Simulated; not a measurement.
# Au: structure types compared, part 2 of 4

2 trial structures of Au are relaxed, then compared.

DFT PBE, scalar-relativistic, plane waves, PAW. Earlier steps stand in the parts before.

### Step 4. Full relaxation (candidate A)

The input, input.yaml:

```yaml
crystal:
  lattice:
    - [-1.4276643351, 1.4276643351, 2.2149538279]
    - [1.4276643351, -1.4276643351, 2.2149538279]
    - [1.4276643351, 1.4276643351, -2.2149538279]
  atoms:
    - { symbol: Au, position: [0.0, 0.0, 0.0] }
basis:
  ecutwfc: 420
kpoints:
  mp_grid: { grid: [26, 26, 26] }
hamiltonian:
  xc: pbe
scf:
  occupations: { method: gaussian, width: 0.1 }
output:
  forces: true
  stress: true
  eigenvalues: true
relax:
  adjacent_minimum: "off"
  f_tol: 0.01
  max_steps: 80
  cell: { stress_tol: 0.05 }
```

The log of the run:

```text
Warning: RAYON_NUM_THREADS=1 ignored (pool sized by the plan → 1); use --threads N
Engine: dft, x86_64-unknown-linux-gnu
Pseudopotentials: kind: paw
Pseudopotential: Au, paw, valence charge 19, recommended cutoff 420 eV (normal), Au.paw
Functional definition: PBE
  parameter kappa = 0.804
  parameter beta = 0.06672455060314922
  exchange = pbe_x(kappa = kappa, mu = beta*pi^2/3)
  correlation = pbe_c(beta = beta)
Crystal: 1 atoms, lattice volume = 18.058 Å³
Basis set: ecut = 420 eV, 347 PW (Γ), exchange–correlation on 48×48×48 points (8 copies of the dense FFT grid, shifted against one another)
Bands: 14, of which v1, the nominal top of the filled ones, is band 10 counted from 1 (9 counted from 0)
Symmetry: 16 space group operations
Space group: I4/mmm (ITA 139), of the structure as read, at distance tolerance 2.6e-5 Å
k-points: 1330 of 17576
Non-local potential: Au, projectors of the file, l = 0: 3, l = 1: 2, l = 2: 2, l = 3: 1
PAW form: soft (Blöchl's): semilocal exchange-correlation on the pseudo side does not see the compensation charge
PAW one-centre angular grid: Au, 590 points (default); XC on 64 Gauss nodes
Initial density: superposition of atomic densities (neutral atoms: chi_scale 0, normalization atom), corrected by the library's trained network
Initial wavefunctions: pseudopotential atomic-orbital guess
Functional: x = pbe(κ = 0.804, μ = 0.2195149727645171), c = pbe(β = 0.06672455060314922)
SCF iter   1: F=—  HF=-13149.317795 eV  |F-HF|=—  |Δ(HF+E_count)|=         —  Δρ=1.52e-3  dr2=9.22e-5  ethr=1.77e-3  ⟨swp⟩=4.7  Hψ=94234  notcnv=0
preconditioner: auto → none  [metal: Δε(μ)=0.009 eV  Ē_g=15.483 eV  σ=0.100 eV  W_gap=0.05  n_scr=8 (ndim 8)  ℏωp=29.0 eV  f_vac=0.000  D(μ)=0.35/eV (n_scr^D=0)  sad-step TF]
SCF iter   2: F=—  HF=-13149.318194 eV  |F-HF|=—  |Δ(HF+E_count)|=   4.00e-4  Δρ=8.72e-4  dr2=3.63e-5  ethr=4.85e-7  ⟨swp⟩=2.4  Hψ=41172  notcnv=0
SCF iter   3: F=—  HF=-13149.318279 eV  |F-HF|=—  |Δ(HF+E_count)|=   8.43e-5  Δρ=7.33e-5  dr2=3.56e-7  ethr=1.91e-7  ⟨swp⟩=2.0  Hψ=25308  notcnv=0
SCF iter   4: F=—  HF=-13149.318279 eV  |F-HF|=—  |Δ(HF+E_count)|=   1.74e-7  Δρ=3.51e-5  dr2=1.91e-7  ethr=1.88e-9  ⟨swp⟩=2.7  Hψ=29342  notcnv=0
iter 5 did not close the SCF: its close was put off for the readings that it lacked (scf_convergence_deferred on its scf_iter line)
SCF iter   5: F=-13149.318279 eV  HF=-13149.318279 eV  |F-HF|=2.12e-9  |Δ(HF+E_count)|=   3.31e-8  Δρ=6.84e-6  dr2=4.97e-9  ethr=1.00e-9  ⟨swp⟩=2.1  Hψ=25394  notcnv=0
SCF iter   6: F=-13149.318279 eV  HF=-13149.318279 eV  |F-HF|=5.82e-11  |Δ(HF+E_count)|=  2.07e-10  Δρ=8.46e-7  dr2=3.54e-11  ethr=2.62e-11  ⟨swp⟩=2.5  Hψ=58502  notcnv=0
SCF 1 converged in 6 iterations: F = -13149.318279 eV  dr2 = 3.54e-11
relax step   1: F+E_penalty+E_count = -13149.31827875 eV  Δ(F+E_penalty+E_count) = +0.000e0 eV  max|allowed force component| = 0.000e0 eV/Å  Δτ_max = 0.0000 Å  P = -0.297 GPa  Ω = 18.058 Å³  (6 SCF iters, dr2 threshold 1.00e-7 eV, accepted)
Crystal: 1 atoms, lattice volume = 17.882 Å³
Initial density: handed on by an earlier stage of this run
Initial wavefunctions: those handed on with the density
iter 1 solved again at ethr=2.10e-6 eV; its pass at ethr=3.10e-3 eV (dr2=3.99e-4 eV) is discarded
SCF iter   1: F=—  HF=-13149.324643 eV  |F-HF|=—  |Δ(HF+E_count)|=         —  Δρ=2.36e-3  dr2=3.56e-4  ethr=2.10e-6  ⟨swp⟩=1.6  Hψ=142386  notcnv=0
preconditioner: auto → none  [metal: Δε(μ)=0.032 eV  Ē_g=15.561 eV  σ=0.100 eV  W_gap=0.18  n_scr=8 (ndim 8)  ℏωp=29.1 eV  f_vac=0.000  D(μ)=0.29/eV (n_scr^D=0)]
SCF iter   2: F=—  HF=-13149.324576 eV  |F-HF|=—  |Δ(HF+E_count)|=   6.64e-5  Δρ=1.08e-3  dr2=5.12e-5  ethr=1.87e-6  ⟨swp⟩=2.2  Hψ=26114  notcnv=0
SCF iter   3: F=—  HF=-13149.324571 eV  |F-HF|=—  |Δ(HF+E_count)|=   4.90e-6  Δρ=3.35e-4  dr2=1.11e-5  ethr=2.70e-7  ⟨swp⟩=2.5  Hψ=30308  notcnv=0
SCF iter   4: F=—  HF=-13149.324569 eV  |F-HF|=—  |Δ(HF+E_count)|=   2.00e-6  Δρ=7.24e-5  dr2=2.30e-7  ethr=5.84e-8  ⟨swp⟩=2.1  Hψ=25114  notcnv=0
SCF iter   5: F=-13149.324570 eV  HF=-13149.324570 eV  |F-HF|=7.62e-10  |Δ(HF+E_count)|=   9.61e-8  Δρ=3.86e-6  dr2=1.17e-9  ethr=5.26e-10  ⟨swp⟩=5.0  Hψ=83047  notcnv=0
SCF 2 converged in 5 iterations: F = -13149.324570 eV  dr2 = 1.17e-9
relax step   2: F+E_penalty+E_count = -13149.32456957 eV  Δ(F+E_penalty+E_count) = -6.291e-3 eV  max|allowed force component| = 0.000e0 eV/Å  Δτ_max = 0.0000 Å  P = +0.797 GPa  Ω = 17.882 Å³  energy of the carried Pulay correction = +4.825e-5 eV  (5 SCF iters, dr2 threshold 1.00e-7 eV, accepted)
Crystal: 1 atoms, lattice volume = 18.577 Å³
Basis set: ecut = 420 eV, 339 PW (Γ), exchange–correlation on 48×48×48 points (8 copies of the dense FFT grid, shifted against one another)
iter 1 solved again at ethr=1.66e-5 eV; its pass at ethr=3.10e-3 eV (dr2=3.15e-3 eV) is discarded
SCF iter   1: F=—  HF=-13149.320233 eV  |F-HF|=—  |Δ(HF+E_count)|=         —  Δρ=5.98e-3  dr2=3.15e-3  ethr=1.66e-5  ⟨swp⟩=1.4  Hψ=143633  notcnv=0
preconditioner: auto → none  [metal: Δε(μ)=0.007 eV  Ē_g=15.189 eV  σ=0.100 eV  W_gap=0.04  n_scr=8 (ndim 8)  ℏωp=28.6 eV  f_vac=0.000  D(μ)=0.29/eV (n_scr^D=0)]
SCF iter   2: F=—  HF=-13149.319571 eV  |F-HF|=—  |Δ(HF+E_count)|=   6.61e-4  Δρ=2.75e-3  dr2=4.13e-4  ethr=1.66e-5  ⟨swp⟩=2.7  Hψ=26467  notcnv=0
SCF iter   3: F=—  HF=-13149.319530 eV  |F-HF|=—  |Δ(HF+E_count)|=   4.16e-5  Δρ=1.07e-3  dr2=7.74e-5  ethr=2.18e-6  ⟨swp⟩=2.8  Hψ=31458  notcnv=0
SCF iter   4: F=—  HF=-13149.319530 eV  |F-HF|=—  |Δ(HF+E_count)|=   8.24e-8  Δρ=1.71e-4  dr2=1.29e-6  ethr=4.07e-7  ⟨swp⟩=2.6  Hψ=26534  notcnv=0
SCF iter   5: F=-13149.319530 eV  HF=-13149.319530 eV  |F-HF|=3.57e-9  |Δ(HF+E_count)|=   7.14e-7  Δρ=8.69e-6  dr2=5.83e-9  ethr=5.26e-10  ⟨swp⟩=5.3  Hψ=84385  notcnv=0
SCF 3 converged in 5 iterations: F = -13149.319530 eV  dr2 = 5.83e-9
relax step   3: F+E_penalty+E_count = -13149.31953049 eV  Δ(F+E_penalty+E_count) = +5.039e-3 eV  max|allowed force component| = 0.000e0 eV/Å  Δτ_max = 0.0000 Å  P = -4.166 GPa  Ω = 18.577 Å³  energy of the carried Pulay correction = -2.045e-4 eV  (5 SCF iters, dr2 threshold 1.00e-7 eV, rejected (line search))
Crystal: 1 atoms, lattice volume = 17.937 Å³
iter 1 solved again at ethr=1.12e-5 eV; its pass at ethr=3.10e-3 eV (dr2=2.14e-3 eV) is discarded
SCF iter   1: F=—  HF=-13149.329294 eV  |F-HF|=—  |Δ(HF+E_count)|=         —  Δρ=3.93e-3  dr2=1.80e-3  ethr=1.12e-5  ⟨swp⟩=2.0  Hψ=139852  notcnv=0
preconditioner: auto → none  [metal: Δε(μ)=0.006 eV  Ē_g=15.502 eV  σ=0.100 eV  W_gap=0.03  n_scr=8 (ndim 8)  ℏωp=29.1 eV  f_vac=0.000  D(μ)=0.23/eV (n_scr^D=0)]
SCF iter   2: F=—  HF=-13149.328868 eV  |F-HF|=—  |Δ(HF+E_count)|=   4.26e-4  Δρ=1.77e-3  dr2=1.85e-4  ethr=9.48e-6  ⟨swp⟩=2.0  Hψ=25050  notcnv=0
SCF iter   3: F=—  HF=-13149.328831 eV  |F-HF|=—  |Δ(HF+E_count)|=   3.71e-5  Δρ=7.52e-4  dr2=3.39e-5  ethr=9.76e-7  ⟨swp⟩=2.7  Hψ=31281  notcnv=0
SCF iter   4: F=—  HF=-13149.328831 eV  |F-HF|=—  |Δ(HF+E_count)|=   6.26e-7  Δρ=1.03e-4  dr2=4.52e-7  ethr=1.78e-7  ⟨swp⟩=2.1  Hψ=27400  notcnv=0
SCF iter   5: F=—  HF=-13149.328829 eV  |F-HF|=—  |Δ(HF+E_count)|=   2.17e-6  Δρ=5.63e-6  dr2=2.01e-9  ethr=2.38e-9  ⟨swp⟩=2.6  Hψ=29288  notcnv=0
SCF iter   6: F=—  HF=-13149.328829 eV  |F-HF|=—  |Δ(HF+E_count)|=   1.07e-9  Δρ=4.83e-7  dr2=1.23e-11  ethr=1.06e-11  ⟨swp⟩=2.5  Hψ=29461  notcnv=0
SCF iter   7: F=-13149.328829 eV  HF=-13149.328829 eV  |F-HF|=1.82e-12  |Δ(HF+E_count)|=  1.46e-11  Δρ=5.03e-8  dr2=1.68e-13  ethr=1.00e-12  ⟨swp⟩=5.0  Hψ=69608  notcnv=0
SCF 4 converged in 7 iterations: F = -13149.328829 eV  dr2 = 1.68e-13
relax step   4: F+E_penalty+E_count = -13149.32882929 eV  Δ(F+E_penalty+E_count) = -4.260e-3 eV  max|allowed force component| = 0.000e0 eV/Å  Δτ_max = 0.0000 Å  P = +0.247 GPa  Ω = 17.937 Å³  energy of the carried Pulay correction = +1.888e-5 eV  (7 SCF iters, accepted)
Crystal: 1 atoms, lattice volume = 17.970 Å³
iter 1 solved again at ethr=2.68e-7 eV; its pass at ethr=3.10e-3 eV (dr2=5.10e-5 eV) is discarded
SCF iter   1: F=—  HF=-13149.329371 eV  |F-HF|=—  |Δ(HF+E_count)|=         —  Δρ=9.43e-4  dr2=5.36e-5  ethr=2.68e-7  ⟨swp⟩=2.2  Hψ=140290  notcnv=0
preconditioner: auto → none  [metal: Δε(μ)=0.021 eV  Ē_g=15.497 eV  σ=0.100 eV  W_gap=0.12  n_scr=8 (ndim 8)  ℏωp=29.1 eV  f_vac=0.000  D(μ)=0.23/eV (n_scr^D=0)]
SCF iter   2: F=—  HF=-13149.329360 eV  |F-HF|=—  |Δ(HF+E_count)|=   1.08e-5  Δρ=4.34e-4  dr2=8.71e-6  ethr=2.68e-7  ⟨swp⟩=1.0  Hψ=18776  notcnv=0
SCF iter   3: F=—  HF=-13149.329360 eV  |F-HF|=—  |Δ(HF+E_count)|=   2.35e-7  Δρ=9.64e-5  dr2=1.08e-6  ethr=4.58e-8  ⟨swp⟩=2.7  Hψ=30127  notcnv=0
SCF iter   4: F=-13149.329360 eV  HF=-13149.329360 eV  |F-HF|=4.27e-9  |Δ(HF+E_count)|=   2.51e-7  Δρ=3.11e-5  dr2=4.77e-8  ethr=5.26e-10  ⟨swp⟩=3.5  Hψ=78336  notcnv=0
SCF 5 converged in 4 iterations: F = -13149.329360 eV  dr2 = 4.77e-8
relax step   5: F+E_penalty+E_count = -13149.32936008 eV  Δ(F+E_penalty+E_count) = -5.308e-4 eV  max|allowed force component| = 0.000e0 eV/Å  Δτ_max = 0.0000 Å  P = -0.024 GPa  Ω = 17.970 Å³  energy of the carried Pulay correction = +3.048e-6 eV  (4 SCF iters, dr2 threshold 1.00e-7 eV, accepted)
Crystal: 1 atoms, lattice volume = 17.964 Å³
iter 1 solved again at ethr=1.64e-7 eV; its pass at ethr=3.10e-3 eV (dr2=3.12e-5 eV) is discarded
SCF iter   1: F=—  HF=-13149.329382 eV  |F-HF|=—  |Δ(HF+E_count)|=         —  Δρ=2.34e-4  dr2=2.88e-6  ethr=1.64e-7  ⟨swp⟩=2.7  Hψ=128399  notcnv=0
preconditioner: auto → none  [metal: Δε(μ)=0.042 eV  Ē_g=15.499 eV  σ=0.100 eV  W_gap=0.23  n_scr=8 (ndim 8)  ℏωp=29.1 eV  f_vac=0.000  D(μ)=0.23/eV (n_scr^D=0)]
SCF iter   2: F=—  HF=-13149.329379 eV  |F-HF|=—  |Δ(HF+E_count)|=   2.76e-6  Δρ=1.11e-4  dr2=5.16e-7  ethr=1.51e-8  ⟨swp⟩=1.7  Hψ=22533  notcnv=0
SCF iter   3: F=—  HF=-13149.329380 eV  |F-HF|=—  |Δ(HF+E_count)|=   9.08e-8  Δρ=2.68e-5  dr2=9.14e-8  ethr=2.72e-9  ⟨swp⟩=2.4  Hψ=28483  notcnv=0
SCF iter   4: F=-13149.329379 eV  HF=-13149.329379 eV  |F-HF|=5.53e-10  |Δ(HF+E_count)|=   2.24e-8  Δρ=6.69e-6  dr2=2.31e-9  ethr=1.62e-10  ⟨swp⟩=4.7  Hψ=70527  notcnv=0
SCF 6 converged in 4 iterations: F = -13149.329379 eV  dr2 = 2.31e-9
relax step   6: F+E_penalty+E_count = -13149.32937948 eV  Δ(F+E_penalty+E_count) = -1.940e-5 eV  max|allowed force component| = 0.000e0 eV/Å  Δτ_max = 0.0000 Å  P = +0.028 GPa  Ω = 17.964 Å³  energy of the carried Pulay correction = +4.168e-6 eV  (4 SCF iters, dr2 threshold 3.07e-8 eV, accepted)
Basis set: ecut = 420 eV, 339 PW (Γ), exchange–correlation on 40×40×40 points (8 copies of the dense FFT grid, shifted against one another)
Initial wavefunctions: pseudopotential atomic-orbital guess (no wavefunctions were taken with the density)
iter 1 solved again at ethr=4.39e-9 eV; its pass at ethr=3.10e-3 eV (dr2=8.33e-7 eV) is discarded
SCF iter   1: F=—  HF=-13149.329321 eV  |F-HF|=—  |Δ(HF+E_count)|=         —  Δρ=2.67e-4  dr2=7.66e-7  ethr=4.39e-9  ⟨swp⟩=3.5  Hψ=149871  notcnv=0
preconditioner: auto → none  [metal: Δε(μ)=0.043 eV  Ē_g=15.499 eV  σ=0.100 eV  W_gap=0.24  n_scr=8 (ndim 8)  ℏωp=29.1 eV  f_vac=0.000  D(μ)=0.23/eV (n_scr^D=0)]
SCF iter   2: F=—  HF=-13149.329346 eV  |F-HF|=—  |Δ(HF+E_count)|=   2.52e-5  Δρ=1.31e-4  dr2=1.55e-7  ethr=4.03e-9  ⟨swp⟩=1.0  Hψ=18738  notcnv=0
SCF iter   3: F=—  HF=-13149.329354 eV  |F-HF|=—  |Δ(HF+E_count)|=   8.47e-6  Δρ=9.33e-6  dr2=9.55e-10  ethr=8.14e-10  ⟨swp⟩=2.2  Hψ=27059  notcnv=0
SCF iter   4: F=—  HF=-13149.329354 eV  |F-HF|=—  |Δ(HF+E_count)|=   4.40e-8  Δρ=8.85e-7  dr2=1.15e-10  ethr=5.02e-12  ⟨swp⟩=2.0  Hψ=28699  notcnv=0
SCF iter   5: F=—  HF=-13149.329354 eV  |F-HF|=—  |Δ(HF+E_count)|=  7.28e-12  Δρ=3.32e-7  dr2=1.23e-11  ethr=1.00e-12  ⟨swp⟩=2.1  Hψ=25333  notcnv=0
SCF iter   6: F=-13149.329354 eV  HF=-13149.329354 eV  |F-HF|=3.64e-12  |Δ(HF+E_count)|=  7.28e-12  Δρ=8.24e-8  dr2=7.59e-13  ethr=1.00e-12  ⟨swp⟩=5.1  Hψ=65525  notcnv=0
SCF 7 converged in 6 iterations: F = -13149.329354 eV  dr2 = 7.59e-13
relax step   7: F+E_penalty+E_count = -13149.32935435 eV  Δ(F+E_penalty+E_count) = +2.513e-5 eV  max|allowed force component| = 0.000e0 eV/Å  Δτ_max = 0.0000 Å  P = +0.020 GPa  Ω = 17.964 Å³  stress off target by 2.48e-2 GPa  SCF on the basis re-selected at this cell (its energy is not comparable with the rows above)  (6 SCF iters)
basis re-selected at this cell: Δ(F+E_penalty+E_count) = +2.513e-5 eV, ΔP = -0.008 GPa vs the last step (what re-selecting the basis moved, of the pressure what is left beyond the Pulay correction that the steps carried, after the strain that the cell walked since its last selection, with what the two solves' SCF thresholds leave and, on support functions, any second-order correction that the steps lacked; it is no measure of the basis error at this ecutwfc). The dense FFT grid was sized anew with the basis: this SCF ran on 20×20×20 points, the steps before it on 24×24×24, so part of this shift can come from that change (see relax.cell in the input reference). This SCF's stress stands 2.48e-2 GPa from its target on what of the cell is left free (relax.cell.stress_tol is 5.00e-2 GPa) and its largest allowed force component is 0.00e0 eV/Å (relax.f_tol is 1.00e-2 eV/Å): within both
SCF converged after 6 iterations
Free energy (F): -13149.329354 eV
Harris-Foulkes:  -13149.329354 eV  (|F-HF|=3.64e-12)
Internal energy: -13149.328228 eV  (E = F + TS)
E sigma→0 (E₀):  -13149.328791 eV
Entropy (-TS):   -0.001127 eV (-1.127 meV/atom)
Fermi energy:    19.236339 eV
--- Per-component energies (eV) ---
  E_band       = -229.504190
  E_kinetic    = 604.107802
  E_local      = -1782.361510  (includes V_loc(G=0)·N_el)
  E_nonlocal   = 74.378761
  E_hartree    = 755.364913
  E_xc         = -227.662195
  E_vxc        = -274.759777  (∫ρ·V_xc dr)
  E_paw        = -9706.752473  (= ΣΔE_a)
  E_vpaw       = -361.600637  (= ΣTr[D̂ρ^β])
  E_aug_tail   = 0.001386  (compensation charges beyond the density's cutoff)
  E_ewald      = -2866.404912
  E_smearing   = -0.001127  (= −TS)
  E_closure    = 0.000000  (closes the sum)
  Σ components = -13149.329354   (vs F -13149.329354, Δ=0.00e0)
--- Forces (eV/Å), atoms counted from 1 ---
  atom   1  Au    -0.00000000     0.00000000     0.00000000
  max |Σ_I F_I| component: 6.16e-33 eV/Å
--- Stress (GPa, compression-positive) ---
        0.017845      -0.000000       0.000000
       -0.000000       0.017845       0.000000
        0.000000       0.000000       0.024787
  P = ⅓ Tr σ = 0.0202 GPa (0.202 kbar)
--- Band table (eV; the first three rows and the last of 1330) ---
  k-point 0: bands = ["-86.0376", "-37.4045", "-37.4045", "-37.4045", "9.8992", "14.8055", "14.8055", "14.8072", "16.1902", "16.1920", "33.7546", "37.4535", "37.4535", "37.4565"]
  k-point 1: bands = ["-86.0374", "-37.4070", "-37.4055", "-37.4055", "9.9654", "14.7727", "14.8343", "14.8359", "16.1557", "16.2057", "33.8293", "37.1990", "37.4021", "37.4050"]
  k-point 2: bands = ["-86.0369", "-37.4144", "-37.4084", "-37.4084", "10.1620", "14.6774", "14.9200", "14.9215", "16.0549", "16.2475", "34.0476", "36.6470", "37.2140", "37.2166"]
  k-point 1329: bands = ["-86.0257", "-37.5731", "-37.4733", "-37.4733", "12.6268", "12.9159", "17.2476", "17.5846", "17.5846", "20.3778", "24.5996", "29.0761", "29.0761", "35.8335"]
--- Relaxed structure (6 steps of the walk, 5 accepted, 1 SCFs on fresh bases) ---
  F+E_penalty+E_count = -13149.32935435 eV   max|allowed force component| = 0.000e0 eV/Å   (the final SCF, on the basis selected at the relaxed cell)
  cell:  # Å, volume = 17.9636 Å³
    - [-1.469947987036765, 1.469947987036765, 2.0784008289904135]
    - [1.469947987036765, -1.469947987036765, 2.0784008289904135]
    - [1.469947987036765, 1.469947987036765, -2.0784008289904135]
  atoms:
    - { symbol: Au, position: [0.0, 0.0, 0.0] }
```

Run time: 1.8 min. Hardware: 1 thread of an x86-64 CPU, shared host; peak memory 0.67 GiB.

The steps of the relaxation:

```
step  energy from step 1 (eV/cell)  largest force component (eV/Å)  pressure (GPa)  volume (Å³)
   1                        0.0000                          0.0000           -0.30        18.06
   2                       -0.0063                          0.0000            0.80        17.88
   3                       -0.0013                          0.0000           -4.17        18.58
   4                       -0.0106                          0.0000            0.25        17.94
   5                       -0.0111                          0.0000           -0.02        17.97
   6                       -0.0111                          0.0000            0.03        17.96
   7                       -0.0111                          0.0000            0.02        17.96
```

Step 1 is the start. Step 7 repeats the geometry before it on a plane-wave basis chosen anew for that cell, so its energy need not be comparable with the rows above. The walk judges its steps with a correction for the finite basis (Pulay term) that this column leaves out, so accepted steps can climb here and lower ones be refused.

Lengths and angles in the start's conventional setting:

|  | before | after | change |
| --- | --- | --- | --- |
| a (Å) | 2.855 | 2.940 | +3.0 % |
| b (Å) | 2.855 | 2.940 | +3.0 % |
| c (Å) | 4.430 | 4.157 | -6.2 % |
| volume (Å³/atom) | 18.06 | 17.96 | -0.5 % |
| shortest distance (Å) | 2.855 | 2.940 | +3.0 % |
| space group (0.01 Å) | I4/mmm | Fm-3m | changed |

The run keeps the 16 symmetry operations of the start, so it could not have lowered the symmetry.

### Step 5. Candidate B: alpha-mercury type (R-3m, No. 166)

It takes space group R-3m (No. 166, trigonal). The conventional cell has a = 3.149 Å, b = 3.149 Å, c = 6.099 Å, α = 90.00°, β = 90.00°, γ = 120.00°. Au (site symmetry -3m) is surrounded by 6 Au at 2.73 Å.

```cif
data_structure
_symmetry_space_group_name_H-M 'P 1'
_symmetry_Int_Tables_number 1
_cell_length_a 2.7274
_cell_length_b 2.7274
_cell_length_c 2.7274
_cell_angle_alpha 70.517
_cell_angle_beta 70.517
_cell_angle_gamma 70.517
_cell_volume 17.46
loop_
_atom_site_label
_atom_site_type_symbol
_atom_site_fract_x
_atom_site_fract_y
_atom_site_fract_z
_atom_site_occupancy
Au1 Au 0.00000 0.00000 0.00000 1
```

### Step 6. A first look at the start (candidate B)

The input, input.yaml:

```yaml
crystal:
  lattice:
    - [1.5744115977, 0.9089869598, 2.0330835744]
    - [-1.5744115977, 0.9089869598, 2.0330835744]
    - [0.0, -1.8179739195, 2.0330835744]
  atoms:
    - { symbol: Au, position: [0.0, 0.0, 0.0] }
basis:
  ecutwfc: 420
kpoints:
  mp_grid: { grid: [9, 9, 9] }
hamiltonian:
  xc: pbe
scf:
  occupations: { method: gaussian, width: 0.1 }
  lower_state_search: "off"
output:
  forces: true
  stress: true
  eigenvalues: true
```

The log of the run (excerpt; [...] marks lines left out):

```text
Warning: RAYON_NUM_THREADS=1 ignored (pool sized by the plan → 1); use --threads N
[...]
Pseudopotentials: kind: paw
Pseudopotential: Au, paw, valence charge 19, recommended cutoff 420 eV (normal), Au.paw
Functional definition: PBE
[...]
Crystal: 1 atoms, lattice volume = 17.458 Å³
Basis set: ecut = 420 eV, 343 PW (Γ), exchange–correlation on 40×40×40 points (8 copies of the dense FFT grid, shifted against one another)
[...]
--- Forces (eV/Å), atoms counted from 1 ---
  atom   1  Au     0.00000000    -0.00000000    -0.00000000
[...]
--- Stress (GPa, compression-positive) ---
        8.132955      -0.000000      -0.000000
       -0.000000       8.132955       0.000000
       -0.000000       0.000000      19.591125
  P = ⅓ Tr σ = 11.9523 GPa (119.523 kbar)
--- Band table (eV; the first three rows and the last of 85) ---
  k-point 0: bands = ["-85.4499", "-36.7896", "-36.7845", "-36.7845", "10.3465", "14.2465", "14.2465", "16.8514", "17.2846", "17.2846", "33.9264", "36.3517", "36.3517", "42.6063"]
[...]
```

Run time: 0.92 s. Hardware: 1 thread of an x86-64 CPU, shared host; peak memory 0.33 GiB.

Read-out: pressure 12.0 GPa, largest force 0.00 eV/Å, gap on this mesh none (metal). Stress or forces are large, so a loose relaxation on a coarse mesh comes first.

[end of part 2 of 4]
